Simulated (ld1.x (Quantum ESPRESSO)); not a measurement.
**A PAW potential for Tm, from input to tests**

Aim: build the potential from the settings below, then test how well it stands in for the atom: other configurations, scattering, ghost states and the plane-wave cutoff that it needs.

The numbers are computed with ld1.x (Quantum ESPRESSO) 7.5 (PBEsol, scalar-relativistic, spin-unpolarised reference atom).

### Step 1. The design

The settings as typed:

* element: thulium (Tm, Z = 69)
* type: PAW
* frozen core: [Kr] 4d10
* valence charge: 23
* reference configuration: 4f13 5s2 5p6 5d0 6s2 6p0
* partial waves: 5s (bound): rcut 1.80, rcutus 2.25 bohr; 6s (bound): rcut 1.80, rcutus 2.25 bohr; 5p (bound): rcut 2.55, rcutus 3.05 bohr; 6p (bound, empty): rcut 2.55, rcutus 3.05 bohr; 5d (bound, empty): rcut 1.90, rcutus 2.40 bohr; 5d channel at 0.3 Ry: rcut 1.90, rcutus 2.40 bohr; 4f (bound): rcut 0.75, rcutus 1.00 bohr; 4f channel at 5.05 Ry: rcut 0.75, rcutus 1.00 bohr
* local potential: all-electron potential smoothed inside 1.95 bohr (lloc = -1)
* core correction: a·sin(br)/r model core inside 0.70 bohr
* augmentation charge: BESSEL, radius 0.65 bohr

An earlier all-electron run gives the scale for the radii.

All-electron outer shells of the reference configuration (PBEsol, scalar-relativistic, ld1.x):

```
shell  level (eV)  outermost node (bohr)  outermost maximum (bohr)
   4p     -325.97                   0.26                      0.49
   4d     -171.48                   0.24                      0.50
   5s      -53.42                   0.59                      1.10
   5p      -26.94                   0.64                      1.26
   6s       -3.89                   1.49                      3.33
   4f       -3.14                      –                      0.50
   6p       -1.10                   1.84                      4.67
   5d       -0.80                   0.72                      2.10
```

### Step 2. Generation

Tm.in

```
 &input
   title='Tm', zed=69., rel=1, dft='PBESOL', iswitch=3,
   config='[Xe] 4f13 5d0 6s2 6p0',
   nld=4, rlderiv=3.30, eminld=-6.0, emaxld=5.0, deld=0.02
 /
 &inputp
   pseudotype=3, lpaw=.true., tm=.true., lloc=-1, rcloc=1.95,
   nlcc=.true., rcore=0.70,
   which_augfun='BESSEL', rmatch_augfun=0.65,
   file_pseudopw='Tm.UPF', file_wfcaegen='ae.wfc', file_wfcncgen='nc.wfc', file_beta='beta', file_chi='chi', file_wfcusgen='us.wfc'
 /
8
5S  1  0   2.00   0.00  1.80  2.25  0.0
6S  2  0   2.00   0.00  1.80  2.25  0.0
5P  2  1   6.00   0.00  2.55  3.05  0.0
6P  3  1   0.00   0.00  2.55  3.05  0.0
5D  3  2   0.00   0.00  1.90  2.40  0.0
5D  3  2   0.00   0.30  1.90  2.40  0.0
4F  4  3  13.00   0.00  0.75  1.00  0.0
4F  4  3   0.00   5.05  0.75  1.00  0.0
 &test
   configts(1)='4f13 5s2 5p6 5d0 6s2 6p0'
 /
```

The run is started by

```bash
$ ld1.x < Tm.in > Tm.out
```

What the program wrote to Tm.out (without the banner and most projector matrices):

```text
     Program LD1 v.7.5
     --------------------------- All-electron run ----------------------------

     Tm
     scalar relativistic calculation

     atomic number is 69.00
     dft =PBESOL   lsd =0 sic =0 latt =0  beta=0.20 tr2=1.0E-14
     Exchange-correlation= PBESOL
                           (   1   4  10   8   0   0   0)
     mesh =1269 r(mesh) = 101.07810 a.u. xmin = -7.00 dx = 0.01250
     1 Ry =  13.60569312 eV, c = 137.03599908

     n l     nl                  e(Ry)          e(Ha)          e(eV)
     1 0     1S 1( 2.00)     -4356.1639     -2178.0819    -59268.6290
     2 0     2S 1( 2.00)      -734.9716      -367.4858     -9999.7985
     2 1     2P 1( 6.00)      -648.9680      -324.4840     -8829.6601
     3 0     3S 1( 2.00)      -165.1639       -82.5819     -2247.1691
     3 1     3P 1( 6.00)      -139.1267       -69.5634     -1892.9157
     4 0     4S 1( 2.00)       -32.5141       -16.2571      -442.3770
     4 1     4P 1( 6.00)       -23.9586       -11.9793      -325.9733
     3 2     3D 1(10.00)      -106.9820       -53.4910     -1455.5644
     5 0     5S 1( 2.00)        -3.9264        -1.9632       -53.4213
     5 1     5P 1( 6.00)        -1.9798        -0.9899       -26.9362
     4 2     4D 1(10.00)       -12.6034        -6.3017      -171.4787
     4 3     4F 1(13.00)        -0.2306        -0.1153        -3.1375
     5 2     5D 1( 0.00)        -0.0590        -0.0295        -0.8029
     6 0     6S 1( 2.00)        -0.2860        -0.1430        -3.8919
     6 1     6P 1( 0.00)        -0.0808        -0.0404        -1.0987

     final scf error:  2.9E-15 reached in  34 iterations

     Etot =  -27126.386792 Ry,  -13563.193396 Ha, -369073.294223 eV

     Ekin =   29486.387552 Ry,   14743.193776 Ha,  401182.740336 eV
     Encl =  -66686.233853 Ry,  -33343.116926 Ha, -907312.433327 eV
     Eh   =   10635.161712 Ry,    5317.580856 Ha,  144698.746560 eV
     Exc  =    -561.702202 Ry,    -280.851101 Ha,   -7642.347793 eV

     normalization and overlap integrals

     s(1S/1S) =  1.000000  <r> =   0.0200  <r2> =    0.0005  r(max) =   0.0126
     s(2S/2S) =  1.000000  <r> =   0.0849  <r2> =    0.0085  r(max) =   0.0718
     s(2P/2P) =  1.000000  <r> =   0.0754  <r2> =    0.0069  r(max) =   0.0588
     s(3S/3S) =  1.000000  <r> =   0.2210  <r2> =    0.0558  r(max) =   0.2026
     s(3P/3P) =  1.000000  <r> =   0.2204  <r2> =    0.0563  r(max) =   0.2001
     s(4S/4S) =  1.000000  <r> =   0.4979  <r2> =    0.2800  r(max) =   0.4623
     s(4P/4P) =  1.000000  <r> =   0.5286  <r2> =    0.3180  r(max) =   0.4860
     s(3D/3D) =  1.000000  <r> =   0.1999  <r2> =    0.0469  r(max) =   0.1638
     s(5S/5S) =  1.000000  <r> =   1.2301  <r2> =    1.7066  r(max) =   1.0952
     s(5P/5P) =  1.000000  <r> =   1.4734  <r2> =    2.4817  r(max) =   1.2566
     s(4D/4D) =  1.000000  <r> =   0.5718  <r2> =    0.3798  r(max) =   0.4983
     s(4F/4F) =  1.000001  <r> =   0.8111  <r2> =    0.9287  r(max) =   0.4983
     s(5D/5D) =  1.000000  <r> =   3.7196  <r2> =   18.3534  r(max) =   2.0978
     s(6S/6S) =  1.000000  <r> =   3.9540  <r2> =   17.8552  r(max) =   3.3314
     s(6P/6P) =  1.000000  <r> =   5.8078  <r2> =   39.2421  r(max) =   4.6688

     ------------------------ End of All-electron run ------------------------

     --------------------- Generating PAW atomic setup --------------------

      Generating local potential from pseudized AE potential:
      Matching radius rcloc =   1.9500

      Local pseudo, rcloc= 1.946 Estimated cut-off energy=     6.62 Ry

      Computing core charge for nlcc:

       r > 0.71 : true rho core
       r < 0.71 : rho core = a sin(br)/r    a=  59.92  b=   3.70

      Integrated core pseudo-charge :  15.66
      Wfc-us  5S rcutus= 2.261  Estimated cut-off energy=    11.11 Ry
      Wfc-us  6S rcutus= 2.261  Estimated cut-off energy=    22.64 Ry
      Wfc-us  5P rcutus= 3.052  Estimated cut-off energy=     9.52 Ry
      Wfc-us  6P rcutus= 3.052  Estimated cut-off energy=    17.88 Ry
      Wfc-us  5D rcutus= 2.377  Estimated cut-off energy=    19.74 Ry
      Wfc-us  5D rcutus= 2.377  Estimated cut-off energy=    20.69 Ry
      Wfc-us  4F rcutus= 0.991  Estimated cut-off energy=   160.37 Ry
      Wfc-us  4F rcutus= 0.991  Estimated cut-off energy=   262.80 Ry

     Required augmentation: BESSEL   radius:    0.650000
     Suggested rho cutoff for augmentation: 359.26 Ry

     Estimated PAW energy = -938.094326 Ryd

     The PAW screened D coefficients
     2.34784     2.79583     0.00000     0.00000     0.00000     0.00000
     0.00000     0.00000
     2.79583     1.65998     0.00000     0.00000     0.00000     0.00000
     0.00000     0.00000
     0.00000     0.00000    -1.32830     0.64204     0.00000     0.00000
     0.00000     0.00000
     0.00000     0.00000     0.64204     0.62295     0.00000     0.00000
     0.00000     0.00000
     0.00000     0.00000     0.00000     0.00000     0.01059     0.01279
     0.00000     0.00000
     0.00000     0.00000     0.00000     0.00000     0.01279     0.01629
     0.00000     0.00000
     0.00000     0.00000     0.00000     0.00000     0.00000     0.00000
    -9.16164    -6.82671
     0.00000     0.00000     0.00000     0.00000     0.00000     0.00000
    -6.82671   -10.47043

     The PAW descreened D coefficients (US)
     1.30712    -7.79136     0.00000     0.00000     0.00000     0.00000
     0.00000     0.00000
    -7.79136    -6.37252     0.00000     0.00000     0.00000     0.00000
     0.00000     0.00000
     0.00000     0.00000    26.82707    -8.42634     0.00000     0.00000
     0.00000     0.00000
     0.00000     0.00000    -8.42634   -14.52291     0.00000     0.00000
     0.00000     0.00000
     0.00000     0.00000     0.00000     0.00000     0.62169     0.70856
     0.00000     0.00000
     0.00000     0.00000     0.00000     0.00000     0.70856     0.79001
     0.00000     0.00000
     0.00000     0.00000     0.00000     0.00000     0.00000     0.00000
     4.01733    -0.58691
     0.00000     0.00000     0.00000     0.00000     0.00000     0.00000
    -0.58691    -7.33106

     ------------------- End of pseudopotential generation -------------------

     [... the all-electron block is printed once more ...]


     Computing logarithmic derivative in   3.31071
     Computing logarithmic derivative in   3.31071
     Computing the partial wave expansion
     R is outside the sphere for l=    0 j= 0.00
     R is outside the sphere for l=    0 j= 0.00
     R is outside the sphere for l=    1 j= 0.00
     R is outside the sphere for l=    1 j= 0.00
     R is outside the sphere for l=    2 j= 0.00
     R is outside the sphere for l=    2 j= 0.00
     R is outside the sphere for l=    3 j= 0.00
     R is outside the sphere for l=    3 j= 0.00

     ---------------------- Testing the pseudopotential ----------------------

     Tm
     scalar relativistic calculation

     atomic number is 69.00   valence charge is 23.00
     dft = SLA  PW   PSX  PSC   lsd =0 sic =0 latt =0  beta=0.20 tr2=1.0E-14
     mesh =1269 r(mesh) = 101.07810 xmin = -7.00 dx = 0.01250

     n l     nl             e AE (Ry)        e PS (Ry)    De AE-PS (Ry)
     4 3     4F   1(13.00)       -0.23060       -0.23092        0.00032
     1 0     5S   1( 2.00)       -3.92639       -3.92665        0.00026
     2 1     5P   1( 6.00)       -1.97978       -1.97997        0.00020
     3 2     5D   1( 0.00)       -0.05901       -0.05910        0.00009
     2 0     6S   1( 2.00)       -0.28605       -0.28613        0.00008
     3 1     6P   1( 0.00)       -0.08075       -0.08082        0.00006

     eps = 5.7E-15  iter = 41

     Etot =  -27126.386792 Ry,  -13563.193396 Ha, -369073.294223 eV
     Etotps =  -938.094345 Ry,    -469.047173 Ha,  -12763.423782 eV

     Ekin =     802.163217 Ry,     401.081608 Ha,   10913.986559 eV
     Encl =   -1602.960850 Ry,    -801.480425 Ha,  -21809.393413 eV
     Ehrt =     424.404896 Ry,     212.202448 Ha,    5774.322780 eV
     Ecxc =    -561.701608 Ry,    -280.850804 Ha,   -7642.339708 eV
     (Ecc =     -46.286085 Ry,     -23.143043 Ha,    -629.754275 eV)

     ---------------------- End of pseudopotential test ----------------------
```

Wall time 2.8 s (1 thread of Intel Xeon 6975P-C, shared host). This counts the later configuration tests of the new file too.

Partial waves on a coarse radial grid (AE all-electron, PS pseudo):

```tsv
r (bohr)	4f AE	4f PS
0.152	0.3002	0.0113
0.305	0.8960	0.1427
0.458	1.1263	0.4733
0.610	1.0878	0.8133
0.762	0.9564	0.9175
0.915	0.8111	0.8115
1.068	0.6799	0.6799
1.220	0.5694	0.5694
1.372	0.4779	0.4779
1.525	0.4023	0.4023
1.678	0.3404	0.3404
1.830	0.2898	0.2898
1.982	0.2481	0.2481
2.135	0.2132	0.2132
2.288	0.1842	0.1842
2.440	0.1602	0.1602
2.592	0.1400	0.1400
2.745	0.1228	0.1228
2.898	0.1082	0.1082
3.050	0.0959	0.0959
3.202	0.0852	0.0852
3.355	0.0760	0.0760
3.508	0.0680	0.0680
3.660	0.0610	0.0610
3.812	0.0549	0.0549
3.965	0.0494	0.0494
```

### Step 3. Transferability test

Tm.test.in

```
 &input
   title='Tm', zed=69., rel=1, dft='PBESOL', iswitch=2,
   config='[Xe] 4f13 5d0 6s2 6p0'
 /
 &test
   file_pseudo='Tm.UPF', nconf=8,
   configts(1)='4f13 5s2 5p6 5d0 6s2 6p0',
   configts(2)='4f13 5s2 5p6 5d0 6s1 6p0',
   configts(3)='4f13 5s2 5p6 5d0 6s0 6p0',
   configts(4)='4f12 5s2 5p6 5d0 6s0 6p0',
   configts(5)='4f13 5s2 5p6 5d1 6s0 6p0',
   configts(6)='4f14 5s2 5p6 5d0 6s0 6p0',
   configts(7)='4f13 5s1 5p6 5d0 6s2 6p0',
   configts(8)='4f13 5s2 5p6 5d0 6s0 6p1'
 /
```

The run is started by

```bash
$ ld1.x < Tm.test.in > Tm.test.out
```

Tm.test.out, the pseudopotential blocks, each with the warnings that came before it:

```text
     ---------------------- Testing the pseudopotential ----------------------

     Tm
     scalar relativistic calculation

     atomic number is 69.00   valence charge is 23.00
     dft =SLA  PW   PSX  PSC   lsd =0 sic =0 latt =0  beta=0.20 tr2=1.0E-14
     mesh =1269 r(mesh) = 101.07810 xmin = -7.00 dx = 0.01250

     n l     nl             e AE (Ry)        e PS (Ry)    De AE-PS (Ry)
     4 3     4F   1(13.00)       -0.23060       -0.23092        0.00032
     1 0     5S   1( 2.00)       -3.92639       -3.92665        0.00026
     2 1     5P   1( 6.00)       -1.97978       -1.97997        0.00020
     3 2     5D   1( 0.00)       -0.05901       -0.05910        0.00009
     2 0     6S   1( 2.00)       -0.28605       -0.28613        0.00008
     3 1     6P   1( 0.00)       -0.08075       -0.08082        0.00006

     eps = 6.1E-15  iter = 39

     Etot =  -27126.386792 Ry,  -13563.193396 Ha, -369073.294223 eV
     Etotps =  -938.094344 Ry,    -469.047172 Ha,  -12763.423764 eV

     Ekin =     802.163211 Ry,     401.081605 Ha,   10913.986479 eV
     Encl =   -1602.960844 Ry,    -801.480422 Ha,  -21809.393331 eV
     Ehrt =     424.404898 Ry,     212.202449 Ha,    5774.322797 eV
     Ecxc =    -561.701608 Ry,    -280.850804 Ha,   -7642.339709 eV
     (Ecc =     -46.286085 Ry,     -23.143043 Ha,    -629.754275 eV)

     ---------------------- End of pseudopotential test ----------------------

     ---------------------- Testing the pseudopotential ----------------------

     Tm
     [...]
     n l     nl             e AE (Ry)        e PS (Ry)    De AE-PS (Ry)
     4 3     4F   1(13.00)       -0.72063       -0.71802       -0.00261
     1 0     5S   1( 2.00)       -4.42226       -4.41836       -0.00390
     2 1     5P   1( 6.00)       -2.47462       -2.47784        0.00322
     3 2     5D   1( 0.00)       -0.48335       -0.48361        0.00025
     2 0     6S   1( 1.00)       -0.67266       -0.66978       -0.00288
     3 1     6P   1( 0.00)       -0.40139       -0.39886       -0.00253

     eps = 3.0E-15  iter = 38

     Etot =  -27125.911259 Ry,  -13562.955630 Ha, -369066.824272 eV
     Etotps =  -937.619780 Ry,    -468.809890 Ha,  -12756.966986 eV
     dEtot_ae =       0.475533 Ry
     dEtot_ps =       0.474564 Ry,   Delta E=       0.000968 Ry

     [...]
     ---------------------- End of pseudopotential test ----------------------

     Warning: n=2, l=1 expected 0 nodes, found 1
     ---------------------- Testing the pseudopotential ----------------------

     Tm
     [...]
     n l     nl             e AE (Ry)        e PS (Ry)    De AE-PS (Ry)
     4 3     4F   1(13.00)       -1.29225       -1.28933       -0.00292
     1 0     5S   1( 2.00)       -5.00173       -4.99853       -0.00320
     2 1     5P   1( 6.00)       -3.04993       -3.05395        0.00402
     3 2     5D   1( 0.00)       -0.98175       -0.98068       -0.00107
     2 0     6S   1( 0.00)       -1.09336       -1.08910       -0.00427
     3 1     6P   1( 0.00)       -0.75031       -0.75641        0.00610  !

     eps = 3.5E-15  iter = 40

     Etot =  -27125.030639 Ry,  -13562.515320 Ha, -369054.842831 eV
     Etotps =  -936.743282 Ry,    -468.371641 Ha,  -12745.041626 eV
     dEtot_ae =       1.356152 Ry
     dEtot_ps =       1.351062 Ry,   Delta E=       0.005090 Ry

     [...]
     ---------------------- End of pseudopotential test ----------------------
```

5 tests gave no usable energy difference (4f12 5s2 5p6 5d0 6s0 6p0; 4f13 5s2 5p6 5d1 6s0 6p0; 4f14 5s2 5p6 5d0 6s0 6p0; 4f13 5s1 5p6 5d0 6s2 6p0; others); the test run stopped with "negative rho".

The tests as a table, with energies relative to 4f13 5s2 5p6 5d0 6s2 6p0. A star marks tests that logged a warning.

```tsv
valence configuration	charge	ΔE all-electron (eV)	error AE − PS (meV)
4f13 5s2 5p6 5d0 6s1 6p0	+1	6.470	+13
4f13 5s2 5p6 5d0 6s0 6p0 *	+2	18.451	+69
```

### Step 4. Scattering by logarithmic derivatives

Taken from the files of the generation run. The phase is arctan(r·u′/u) with u = r·R, unwrapped, with energies in Ry. A pole is an energy at which the radial function vanishes at the test radius. The pseudo phase is shifted by a multiple of π to meet the all-electron one at the reference energy. Levels narrower than the energy grid can be missing from the poles. Left out: p, where the overlap operator is not positive , so their phases aren't trusted. The last column is the largest difference on the grid between −1 and +1 Ry.

```tsv
channel	radius (bohr)	reference (Ry)	poles AE	poles PS	window around the reference with phases within 0.05 rad (Ry)	largest difference near zero (rad)
s	3.31	-0.29	-3.92, 1.22	-3.93, 1.23	below 3.4	0.001
d	3.31	-0.06	0.45, 4.33	0.45, 3.53	below 1.8	0.001
f	3.31	-0.23	-0.22, 2.83	-0.22, 2.83	the whole range	0.001
```

Phases (rad) along the scan:

```tsv
E (Ry)	f AE	f PS	s AE	s PS
-6.00	1.453	1.453	1.440	1.440
-5.48	1.448	1.448	1.432	1.432
-4.96	1.443	1.443	1.424	1.424
-4.44	1.436	1.436	1.412	1.412
-3.92	1.429	1.429	-1.567	-1.571
-3.40	1.420	1.420	-1.748	-1.748
-2.88	1.409	1.409	-1.771	-1.771
-2.36	1.396	1.396	-1.800	-1.800
-1.84	1.379	1.379	-1.845	-1.845
-1.32	1.356	1.356	-1.927	-1.927
-0.80	1.320	1.320	-2.134	-2.134
-0.28	1.154	1.153	-3.127	-3.128
0.24	-1.939	-1.939	-4.359	-4.359
0.76	-2.171	-2.171	-4.616	-4.616
1.28	-3.172	-3.169	-4.722	-4.721
1.80	-4.329	-4.328	-4.794	-4.793
2.32	-4.599	-4.598	-4.868	-4.865
2.84	-4.715	-4.715	-4.981	-4.971
3.36	-4.803	-4.802	-5.274	-5.226
3.88	-4.914	-4.914	-6.612	-6.369
4.40	-5.199	-5.199	-7.470	-7.407
4.92	-6.839	-6.839	-7.663	-7.636
```

### Step 5. Plane-wave convergence, by spherical Bessel functions

A separate test, outside the generator: the pseudo-atom's Hamiltonian at the reference potential is diagonalised in spherical Bessel functions j_l(qr) that vanish at 20 bohr, with q² up to the cutoff.

No cutoffs are read. The overlap operator is not positive in p (lowest eigenvalue -1.123), so the test is not defined there. The ghost test is not conclusive.

### Step 6. Summary of results

```
                                                quantity                                                                                  value
                                                 cutoffs                                                                         not determined
                                            bound ghosts                                                                         not determined
                            largest test error (AE − PS)  +69 meV, for 4f13 5s2 5p6 5d0 6s0 6p0 (this test logged a warning) (5 tests unsolved)
largest phase difference near zero energy, channels read                                                                              0.001 rad
         lowest eigenvalue of the overlap (Bessel basis)                                                                             -1.123 (p)
```

In words: The overlap operator is not positive definite in p, so a plane-wave run would break down once the basis is large enough. The worst unpolarised test, 4f13 5s2 5p6 5d0 6s0 6p0, is off by 69 meV on 18.5 eV; by total energies transferability rates as fair where solved. The test run broke off, so later configurations gave nothing; the verdict rests on few tests. No cutoffs are read. Ghosts could not be judged. 
